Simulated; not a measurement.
# ClFInO: vertical spin-state energies

Aim: vertical spin-state energies, for ClFInO, run from a script. SMILES: [O][In]([F])[Cl].

Computed with an electronic-structure code, driven from Python. Level of theory: CAM-B3LYP/def2-SVP.

**1. The structure**

Bond lengths: O1–In2 2.300 Å, In2–F3 1.851 Å, In2–Cl4 2.215 Å. Angles: O1–In2–F3 99.6°, O1–In2–Cl4 126.3°, F3–In2–Cl4 129.4°.

The script holds or builds the structure itself.

**2. The code**

spin.py reads:

```python
'''Gap between spin states of ClFInO at one geometry.'''

import warnings

import dft as az


def main() -> None:
    warnings.simplefilter('ignore', az.DeckWarning)

    geometry_ang = [
        ('O', [1.5593, -0.0707, 1.4696]),
        ('In', [-0.2303, -0.0022, 0.0268]),
        ('F', [-0.2748, -1.7782, -0.4936]),
        ('Cl', [-0.9987, 1.7908, -1.0231]),
    ]
    molecule = az.Crystal.molecule()
    for symbol, xyz in geometry_ang:
        molecule = molecule.atom(symbol, xyz)

    setup = molecule.calculation().basis(gaussian='def2-SVP').functional('CAM-B3LYP')
    found = {}
    for unpaired in [1, 3]:
        data = setup.spin('collinear', total=unpaired).run(threads=1).report
        s = unpaired / 2
        found[unpaired] = data['free_energy_ev']
        print(f'2S+1 = {unpaired + 1}: E = {found[unpaired]:.5f} eV, <S^2> = {abs(data["mean_field"]["state"]["spin_squared"]):.3f} (pure state {s * (s + 1):.2f})')
    lowest = min(found, key=found.get)
    for unpaired, e in found.items():
        print(f'multiplicity {unpaired + 1}: {23.060548 * (e - found[lowest]):.1f} kcal/mol above the lowest')


if __name__ == '__main__':
    main()
```

**3. The calls as engine input**

The engine receives this input (first run):

```yaml
crystal:
  periodic: [false, false, false]
  atoms:
    - { symbol: O, position_ang: [1.5593, -0.0707, 1.4696] }
    - { symbol: In, position_ang: [-0.2303, -0.0022, 0.0268] }
    - { symbol: F, position_ang: [-0.2748, -1.7782, -0.4936] }
    - { symbol: Cl, position_ang: [-0.9987, 1.7908, -1.0231] }
basis:
  gaussian:
    orbitals: def2-SVP
hamiltonian:
  xc: cam_b3lyp
magnetization:
  spin_polarized: true
  initial_magnetization: 1.0
```

**4. The run**

The run is started by

```sh
python spin.py
```

Standard output:

```text
2S+1 = 2: E = -22449.82488 eV, <S^2> = 0.771 (pure state 0.75)
2S+1 = 4: E = -22447.00561 eV, <S^2> = 3.757 (pure state 3.75)
multiplicity 2: 0.0 kcal/mol above the lowest
multiplicity 4: 65.0 kcal/mol above the lowest
```

It took 18 s on 1 thread of Arm Neoverse V2, shared host; peak memory 0.31 GiB.

**5. Inputs of later runs**

The engine's inputs for the other runs:

Run 2, against run 1:

```diff
@@ -15 +15 @@
-  initial_magnetization: 1.0
+  initial_magnetization: 3.0
```

Lines on the test bed's own set-up are left out of the output.

**6. The engine's runs**

From the records of these 2 runs:

```tsv
run	2S+1	energy from run 1 (eV)	<S²>	SCF cycles	CPU time (s)
1	2	0.0000	0.77	57	8.9
2	4	2.8193	3.76	55	8.8
```

**7. What came out**

```
        quantity             value
   runs compared                 2
          lowest  run 1 (2S+1 = 2)
next above it by          2.819 eV
```

In words: In order: multiplicity 2 (+0.00 eV) and multiplicity 4 (+2.82 eV), all at the one geometry. Reading the output:
- The geometry is a force-field or estimated start, not a minimum of this method, and the basis set is short of its limit. All parts are taken at fixed geometry, without zero-point energy.
- def2 sets replace the cores of elements past krypton by effective core potentials.
- The species is open-shell (spin multiplicity 2).
- Spin-orbit coupling, which mixes and shifts the spin states of heavy atoms, is left out.
